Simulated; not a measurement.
# CH5GeS (SMILES [CH3][GeH][SH]) at U-wB97X/cc-pVDZ

Aim: the electronic atomisation energy of CH5GeS at U-wB97X/cc-pVDZ, from 5 runs. 

The results are computed with an electronic-structure code.

30 further runs of the same task are left out: 1 that didn't finish, 29 set aside as unsound or not needed. Runs told in other sessions of the task aren't counted.

## Step 1: Starting point

The species is CH5GeS (8 atoms), meant as a doublet with charge 0. As SMILES, `[CH3][GeH][SH]`. Geometry: relaxed at PBE0-D4/def2-TZVP. This is one conformer, not always the lowest.

Bond lengths: C1–Ge2 1.967 Å, Ge2–S3 2.230 Å, C1–H4 1.092 Å, C1–H5 1.090 Å, C1–H6 1.091 Å, Ge2–H7 1.552 Å, S3–H8 1.343 Å. Angles: C1–Ge2–S3 110.3°, C1–Ge2–H7 111.2°, S3–Ge2–H7 103.3°, Ge2–C1–H4 108.9°, Ge2–C1–H5 110.3°, Ge2–C1–H6 109.7°, Ge2–S3–H8 94.5°, H4–C1–H5 109.3°, H4–C1–H6 109.5°, H5–C1–H6 109.1°.

## Step 2: The energy at U-wB97X/cc-pVDZ

The input, input.yaml:

```yaml
crystal:
  periodic: [false, false, false]
  atoms:
    - {symbol: C, position_ang: [-0.733300, 0.635200, -0.565800]}
    - {symbol: Ge, position_ang: [0.934600, -0.393300, -0.399900]}
    - {symbol: S, position_ang: [1.033800, -1.391600, 1.591200]}
    - {symbol: H, position_ang: [-0.786300, 1.357800, 0.251000]}
    - {symbol: H, position_ang: [-1.594800, -0.030400, -0.515000]}
    - {symbol: H, position_ang: [-0.745800, 1.162700, -1.520400]}
    - {symbol: H, position_ang: [2.173100, 0.541200, -0.392200]}
    - {symbol: H, position_ang: [-0.189100, -1.938700, 1.495000]}
basis:
  gaussian:
    orbitals: cc-pVDZ
hamiltonian:
  xc: {name: wB97X}
magnetization:
  spin_polarized: true
  initial_magnetization: 1
output: {orbitals: {seedname: orbitals}}
accuracy: high
```

The run is started by

```
dft run input.yaml --threads 1 --pin off --max-ram 2610MiB --events-out events.jsonl --progress --plain --runs-dir runs
```

Log:

```text
Warning: RAYON_NUM_THREADS=1 ignored (pool sized by the plan → 1); use --threads N
Functional definition: wB97X
  name "wB97X"
  parameter omega = 0.3/bohr
  parameter cx = 0.157706
  parameter cx1 = 0.726479
  parameter cx2 = 1.04760
  parameter cx3 = -5.70635
  parameter cx4 = 13.2794
  parameter css1 = -4.33879
  parameter css2 = 18.2308
  parameter css3 = -31.7430
  parameter css4 = 17.2901
  parameter cos1 = 2.37031
  parameter cos2 = -11.3995
  parameter cos3 = 6.58405
  parameter cos4 = -3.78132
  exchange = spin_sum(e_x_unif_sr(omega)*poly(b97_u_x, 1 - cx, cx1, cx2, cx3, cx4)) + cx*exact_x_sr(omega)
      + exact_x_lr(omega)
  correlation = spin_sum(e_c_pw_same_spin*poly(b97_u_same, 1, css1, css2, css3, css4))
      + integral(e_c_pw_opposite_spin*poly(b97_u_opposite, 1, cos1, cos2, cos3, cos4))
1953 factors; integrals over basis functions are off by at most 4.5e-9 eV
365 factors; integrals over basis functions are off by at most 2.3e-9 eV
mean field evaluation 1: about -68469.4672 eV, gradient 2.1e1 eV
mean field evaluation 2: about -68470.6455 eV, gradient 1.5e1 eV
mean field evaluation 4: about -68471.7955 eV, gradient 5.7e-1 eV
mean field evaluation 8: about -68471.8880 eV, gradient 2.9e-2 eV
mean field evaluation 16: about -68471.8881 eV, gradient 1.5e-4 eV
mean field -68471.88807174 eV, -2516.2954747239 hartree, gradient 5.4e-8 eV, S^2 0.753243; 0 other end points of the search recorded, 0 dependent functions left out
reference -68471.88806921 eV, -2516.2954746308 hartree; 30, 29 occupied and 54, 55 virtual orbitals, 1953 factors
Total energy: -68471.88806921 eV, -2516.2954746308 hartree
```

Run time: 70 s. Hardware: 1 thread of Arm Neoverse V1, shared host; peak memory 0.88 GiB.

## Step 3: The C atom, same level

The input, job.yaml:

```yaml
crystal:
  periodic: [false, false, false]
  atoms:
    - symbol: C
      position_ang: [0.000000, 0.000000, 0.000000]
basis:
  gaussian:
    orbitals: cc-pVDZ
total_charge: 0
magnetization:
  spin_polarized: true
  initial_magnetization: 2
hamiltonian:
  xc: {name: wB97X}
accuracy: high
```

Run the same way, it converges to -37.83957 Eh (log not shown).

## Step 4: The Ge atom

The input, in.yaml:

```yaml
crystal:
  periodic: [false, false, false]
  atoms:
    - symbol: Ge
      position_ang: [0.000000, 0.000000, 0.000000]
basis:
  gaussian: {orbitals: cc-pVDZ}
magnetization: {spin_polarized: true, initial_magnetization: 2}
hamiltonian: {xc: {name: wB97X}}
accuracy: high
```

Run the same way, it converges to -2076.92352 Eh (log not shown).

## Step 5: The H atom at the same level

The input, molecule.yaml:

```yaml
basis:
  gaussian:
    orbitals: cc-pVDZ
crystal:
  periodic: [false, false, false]
  atoms:
    - {symbol: H, position_ang: [0.000000, 0.000000, 0.000000]}
magnetization:
  spin_polarized: true
  initial_magnetization: 1
hamiltonian:
  xc: {name: wB97X}
accuracy: high
```

Run the same way, it converges to -0.50060 Eh (log not shown).

## Step 6: The S atom at the same level

The input, job.yaml:

```yaml
crystal:
  periodic: [false, false, false]
  atoms:
    - {symbol: S, position_ang: [0.000000, 0.000000, 0.000000]}
basis:
  gaussian:
    orbitals: cc-pVDZ
magnetization:
  spin_polarized: true
  initial_magnetization: 2
hamiltonian:
  xc: {name: wB97X}
accuracy: high
```

Run the same way, it converges to -398.10192 Eh (log not shown).

## Step 7: Summary of results

At U-wB97X/cc-pVDZ:

| quantity | value |
| --- | --- |
| molecule: total energy | -2516.29547 Eh |
| molecule: HOMO energy (highest over α and β) | -7.79 eV |
| molecule: LUMO energy (lowest over α and β) | -1.12 eV |
| molecule: ⟨S²⟩ | 0.753 |
| C atom: total energy | -37.83957 Eh |
| C atom: ⟨S²⟩ | 2.004 |
| Ge atom: total energy | -2076.92352 Eh |
| Ge atom: ⟨S²⟩ | 2.002 |
| H atom: total energy | -0.50060 Eh |
| H atom: ⟨S²⟩ | 0.750 |
| S atom: total energy | -398.10192 Eh |
| S atom: ⟨S²⟩ | 2.003 |
| electronic atomisation energy | 25.237 eV |

In words: Taking the molecule apart into free atoms costs 25.24 eV (2435 kJ/mol), before zero-point energy and without spin-orbit coupling.
